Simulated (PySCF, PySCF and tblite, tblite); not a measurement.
# C6H9F2+: a path driven as rotation about a bond, and NMR exchange

How fast is rotation about a bond in C6H9F2+ (`C=C[C+](C)CC(F)F`), and when do the exchanging lines merge?

Programs: PySCF 2.14.0 with density-fitted response routines of our own, and tblite 0.8.0. All values are computed, except where a source is named. Atoms count from 0 throughout.

## (1) The starting structure

17 atoms, charge 1, multiplicity 1; geometry from: force field or distance geometry start.

Bonds of the start (Å): C0–C1 1.34, C0–H8 1.09, C0–H9 1.10, C1–C2 1.46, C1–H10 1.08, C2–C3 1.48, C2–C4 1.50, C3–H11 1.10, C3–H12 1.10, C3–H13 1.10, C4–C5 1.52, C4–H14 1.11, C4–H15 1.09, C5–F6 1.36, C5–F7 1.36, C5–H16 1.09.

## (2) GFN2-xTB relaxation, start minimum

What the job is given:

```
{"job": {"xc": "GFN2-xTB", "basis": "xTB", "kind": "relax"}, "charge": 1, "multiplicity": 1}
C     -2.034100     0.942100     1.326000
C     -1.387900     0.704300     0.179200
C     -0.303500    -0.264200     0.032400
C      0.182900    -1.091100     1.157300
C      0.394500    -0.357800    -1.294000
C      1.756000     0.322500    -1.333900
F      2.592000    -0.217700    -0.411200
F      1.655200     1.647600    -1.038700
H     -1.820800     0.426100     2.257000
H     -2.834000     1.691300     1.357500
H     -1.665000     1.272700    -0.695000
H      0.879500    -1.868500     0.818900
H      0.700700    -0.476800     1.911200
H     -0.637300    -1.620200     1.659300
H     -0.233100     0.089900    -2.086600
H      0.516800    -1.415600    -1.538300
H      2.231100     0.227500    -2.311000
```

Launch:

```bash
$ OMP_NUM_THREADS=1 python ens_run.py task.json out
```

One launch serves the whole session.

What it wrote:

```text
step      E/eV     max force
  0    -718.06194    1.851
  1    -718.14464    0.949
  2    -718.16683    0.374
  3    -718.17926    0.261
  4    -718.18898    0.313
  5    -718.19495    0.197
  6    -718.19903    0.143
  7    -718.20102    0.094
  8    -718.20223    0.093
  9    -718.20323    0.069
 10    -718.20440    0.109
 11    -718.20571    0.113
 12    -718.20713    0.092
 13    -718.20854    0.093
 14    -718.20996    0.107
 15    -718.21145    0.101
 16    -718.21295    0.101
 17    -718.21420    0.095
 18    -718.21503    0.054
 19    -718.21555    0.048
 20    -718.21598    0.048
 21    -718.21642    0.045
 22    -718.21683    0.055
 23    -718.21718    0.052
 24    -718.21753    0.052
 25    -718.21794    0.058
 26    -718.21838    0.051
 27    -718.21874    0.040
 28    -718.21904    0.038
 29    -718.21937    0.051
 30    -718.21984    0.060
 31    -718.22037    0.057
 32    -718.22076    0.035
 33    -718.22099    0.033
 34    -718.22125    0.039
 35    -718.22167    0.060
 36    -718.22232    0.085
 37    -718.22319    0.089
 38    -718.22419    0.071
 39    -718.22532    0.082
 40    -718.22661    0.088
 41    -718.22802    0.101
 42    -718.22946    0.109
 43    -718.23106    0.102
 44    -718.23315    0.122
 45    -718.23538    0.190
 46    -718.20721    0.727
 47    -718.23884    0.127
 48    -718.24074    0.099
 49    -718.24535    0.127
 50    -718.24656    0.076
 51    -718.24850    0.073
 52    -718.25026    0.088
 53    -718.25183    0.093
 54    -718.25309    0.099
 55    -718.25436    0.079
 56    -718.25521    0.067
 57    -718.25638    0.096
 58    -718.25775    0.106
 59    -718.25912    0.084
 60    -718.25981    0.145
 61    -718.26088    0.105
 62    -718.26181    0.098
 63    -718.26308    0.063
 64    -718.26382    0.054
 65    -718.26472    0.052
 66    -718.26525    0.068
 67    -718.26564    0.054
 68    -718.26615    0.063
 69    -718.26672    0.064
 70    -718.26732    0.055
 71    -718.26771    0.049
 72    -718.26831    0.051
 73    -718.26893    0.057
 74    -718.26967    0.071
 75    -718.27033    0.052
 76    -718.27077    0.040
 77    -718.27106    0.037
 78    -718.27134    0.038
 79    -718.27162    0.037
 80    -718.27184    0.029
 81    -718.27199    0.028
 82    -718.27212    0.028
 83    -718.27227    0.028
 84    -718.27243    0.023
 85    -718.27255    0.020
 86    -718.27262    0.018
 87    -718.27269    0.015
 88    -718.27275    0.016
 89    -718.27280    0.014
 90    -718.27284    0.014
 91    -718.27288    0.013
 92    -718.27293    0.014
 93    -718.27298    0.015
 94    -718.27303    0.015
 95    -718.27309    0.018
 96    -718.27317    0.020
 97    -718.27325    0.017
 98    -718.27333    0.019
 99    -718.27341    0.018
100    -718.27348    0.017
101    -718.27353    0.020
102    -718.27359    0.016
103    -718.27364    0.016
104    -718.27369    0.015
105    -718.27374    0.016
106    -718.27379    0.017
107    -718.27386    0.017
108    -718.27395    0.020
109    -718.27403    0.023
110    -718.27410    0.020
111    -718.27416    0.013
112    -718.27419    0.016
113    -718.27423    0.018
114    -718.27426    0.017
115    -718.27429    0.014
116    -718.27431    0.011
117    -718.27433    0.009
118    -718.27435    0.006
119    -718.27435    0.004
120    -718.27436    0.004
121    -718.27436    0.005
122    -718.27437    0.004
123    -718.27437    0.005
124    -718.27437    0.004
125    -718.27437    0.005
126    -718.27438    0.005
127    -718.27438    0.005
128    -718.27438    0.004
129    -718.27438    0.004
130    -718.27439    0.004
131    -718.27439    0.003
```

Relaxing gained 0.212 eV and moved the atoms by 0.43 Å on average (rms).

## (3) Relaxed scan, rotation

What the job is given:

```
{"job": {"xc": "GFN2-xTB", "basis": "xTB", "coordinate": [["t", [0, 1, 2, 3], 0.25], ["t", [0, 1, 2, 4], 0.25], ["t", [10, 1, 2, 3], 0.25], ["t", [10, 1, 2, 4], 0.25]], "kind": "drive"}, "charge": 1, "multiplicity": 1}
C     -2.029797     0.916610     1.256293
C     -1.199544     0.742588     0.204881
C     -0.278183    -0.323438     0.056413
C      0.145371    -1.183183     1.140408
C      0.396284    -0.471007    -1.250140
C      1.632763     0.478307    -1.290716
F      2.460538     0.179860    -0.275078
F      1.247448     1.751242    -1.129017
H     -2.121195     0.206809     2.064174
H     -2.684047     1.773455     1.300872
H     -1.243641     1.457810    -0.609426
H      0.168808    -2.232758     0.835115
H      1.203691    -0.958091     1.350349
H     -0.415384    -1.058334     2.061181
H     -0.248643    -0.171572    -2.078976
H      0.776280    -1.481230    -1.407814
H      2.182253     0.384962    -2.238431
```

What it wrote:

```text
point  coordinate     E/eV
  0     92.700     -718.26611
  1    107.700     -718.25674
  2    122.400     -718.22565
  3    136.900     -718.14872
  4    151.700     -718.02875
  5    167.000     -717.90429
  6    183.000     -717.86682
  7    198.600     -717.92257
  8    213.900     -718.04214
  9    228.700     -718.15567
 10    243.400     -718.23287
 11    258.100     -718.27246
```

The highest point is number 6, 9.2 kcal/mol above the first.

## (4) Nudged elastic band, leg 1

The job, as its differences from that of step 3:

```diff
@@ -1,2 +1,2 @@
-{"job": {"xc": "GFN2-xTB", "basis": "xTB", "coordinate": [["t", [0, 1, 2, 3], 0.25], ["t", [0, 1, 2, 4], 0.25], ["t", [10, 1, 2, 3], 0.25], ["t", [10, 1, 2, 4], 0.25]], "kind": "drive"}, "charge": 1, "multiplicity": 1}
+{"job": {"xc": "GFN2-xTB", "basis": "xTB", "kind": "neb"}, "charge": 1, "multiplicity": 1}
 C     -2.029797     0.916610     1.256293
```

What it wrote:

```text
image   E - E0 / eV
  0       0.0000
  1       0.0214
  2       0.1798
  3       0.4167
  4       0.2292
  5       0.0343
  6      -0.0217
```

Hardware: 1 thread of Arm Neoverse V2, shared host.

The highest point is number 3, 9.6 kcal/mol above the first.

## (5) Saddle search, leg 1

What the job is given:

```
{"job": {"xc": "GFN2-xTB", "basis": "xTB", "kind": "saddle"}, "charge": 1, "multiplicity": 1}
C     -1.553813     1.503047     0.915177
C     -1.446867     0.340360     0.300315
C     -0.344951    -0.536517     0.026527
C      0.009630    -1.586270     0.947723
C      0.439221    -0.358727    -1.207103
C      1.575915     0.676157    -0.928732
F      2.319407     0.257697     0.109709
F      1.060646     1.864342    -0.597122
H     -0.696776     2.006880     1.330558
H     -2.503982     1.996167     1.016616
H     -2.348552    -0.138109    -0.102543
H      0.051899    -2.567061     0.462006
H      1.058991    -1.419972     1.243600
H     -0.618918    -1.620186     1.834190
H     -0.158046     0.066393    -2.016362
H      0.930956    -1.279526    -1.526360
H      2.225239     0.795326    -1.808200
```

What it wrote:

```text
step      E/eV     max force
  0    -717.85764   0.0170
  1    -717.86181   0.0907
  2    -717.85937   0.0235
  3    -717.86123   0.0171
  4    -717.86369   0.0644
  5    -717.86231   0.0156
  6    -717.86334   0.0111
  7    -717.86470   0.0328
  8    -717.86393   0.0099
  9    -717.86473   0.0135
 10    -717.86531   0.0149
 11    -717.86580   0.0098
 12    -717.86634   0.0195
 13    -717.86654   0.0440
 14    -717.86648   0.0066
 15    -717.86660   0.0127
 16    -717.86666   0.0085
 17    -717.86667   0.0033
lowest wavenumbers (cm-1): -261.1 43.1 99.8 129.2 172.3 234.4
```

Point group C1; 1 imaginary mode, 261i cm⁻¹, carried by H10, H8, C0, C1. Steps downhill from it reached both ends.

## (6) Shieldings, start: PBE0/pcSseg-1

What the job is given:

```
{"job": {"kind": "nmr", "xc": "PBE0", "basis": "pcSseg-1", "pop": false}, "charge": 1, "multiplicity": 1}
C     -2.029797     0.916610     1.256293
C     -1.199544     0.742588     0.204881
C     -0.278183    -0.323438     0.056413
C      0.145371    -1.183183     1.140408
C      0.396284    -0.471007    -1.250140
C      1.632763     0.478307    -1.290716
F      2.460538     0.179860    -0.275078
F      1.247448     1.751242    -1.129017
H     -2.121195     0.206809     2.064174
H     -2.684047     1.773455     1.300872
H     -1.243641     1.457810    -0.609426
H      0.168808    -2.232758     0.835115
H      1.203691    -0.958091     1.350349
H     -0.415384    -1.058334     2.061181
H     -0.248643    -0.171572    -2.078976
H      0.776280    -1.481230    -1.407814
H      2.182253     0.384962    -2.238431
```

What it wrote:

```text
coarse grid: 14272 points
cycle   1  E = -432.7483156914  dE =  1.294e+00  |g| = 7.269e-01  |ddm| = 3.557e+00
cycle   2  E = -432.6491029990  dE =  9.921e-02  |g| = 1.077e+00  |ddm| = 1.116e+00
cycle   3  E = -432.8409221044  dE = -1.918e-01  |g| = 1.112e-01  |ddm| = 6.700e-01
cycle   4  E = -432.8430421265  dE = -2.120e-03  |g| = 6.648e-02  |ddm| = 1.397e-01
cycle   5  E = -432.8442342650  dE = -1.192e-03  |g| = 1.628e-02  |ddm| = 6.159e-02
cycle   6  E = -432.8442898747  dE = -5.561e-05  |g| = 2.838e-03  |ddm| = 1.340e-02
cycle   7  E = -432.8442916509  dE = -1.776e-06  |g| = 4.717e-04  |ddm| = 2.595e-03
final grid: 138808 points
cycle   8  E = -432.9042742922  dE = -5.173e-05  |g| = 7.556e-03  |ddm| = 3.504e-02
cycle   9  E = -432.9042720311  dE =  2.261e-06  |g| = 8.767e-03  |ddm| = 1.174e-02
cycle  10  E = -432.9042877602  dE = -1.573e-05  |g| = 1.280e-03  |ddm| = 6.172e-03
cycle  11  E = -432.9042880256  dE = -2.654e-07  |g| = 2.871e-04  |ddm| = 9.876e-04
cycle  12  E = -432.9042880378  dE = -1.224e-08  |g| = 1.847e-04  |ddm| = 3.470e-04
cycle  13  E = -432.9042880468  dE = -9.005e-09  |g| = 2.403e-05  |ddm| = 1.635e-04
cycle  14  E = -432.9042880469  dE = -1.232e-10  |g| = 7.674e-06  |ddm| = 2.913e-05
converged SCF energy = -432.9042880469

GIAO shielding tensors (ppm)
atom      isotropic    diamagn.    paramagn.     s11        s22        s33       span
  0 C       -2.513     255.026    -257.538   -114.358    -65.597    172.417    286.776
  1 C       33.127     255.734    -222.607    -72.437     22.132    149.686    222.123
  2 C      -85.679     264.581    -350.261   -229.519   -186.571    159.052    388.572
  3 C      145.462     250.485    -105.024    103.520    160.194    172.672     69.152
  4 C      124.712     253.728    -129.015     95.808    132.737    145.592     49.784
  5 C       66.786     235.806    -169.020     50.452     67.688     82.218     31.767
  6 F      291.741     475.485    -183.744    197.881    290.773    386.568    188.686
  7 F      291.729     475.837    -184.108    199.751    301.623    373.813    174.062
  8 H       22.683      30.209      -7.526     17.208     23.342     27.499     10.291
  9 H       22.943      26.978      -4.035     19.357     23.124     26.347      6.991
 10 H       23.263      31.941      -8.677     19.800     21.667     28.323      8.523
 11 H       27.957      28.339      -0.382     23.619     26.739     33.512      9.893
 12 H       27.528      28.691      -1.163     23.372     27.408     31.805      8.433
 13 H       27.670      30.726      -3.056     23.396     26.987     32.627      9.232
 14 H       27.532      30.794      -3.262     25.081     26.371     31.144      6.063
 15 H       27.675      30.905      -3.231     24.530     27.518     30.976      6.446
 16 H       24.798      25.571      -0.773     21.849     23.653     28.893      7.045
```

Wall time 21 s (1 thread of Arm Neoverse V2, shared host); peak memory 0.83 GiB.

In short: HOMO -14.00 eV, LUMO -8.94 eV.

(Part 1 of 2 ends here.)
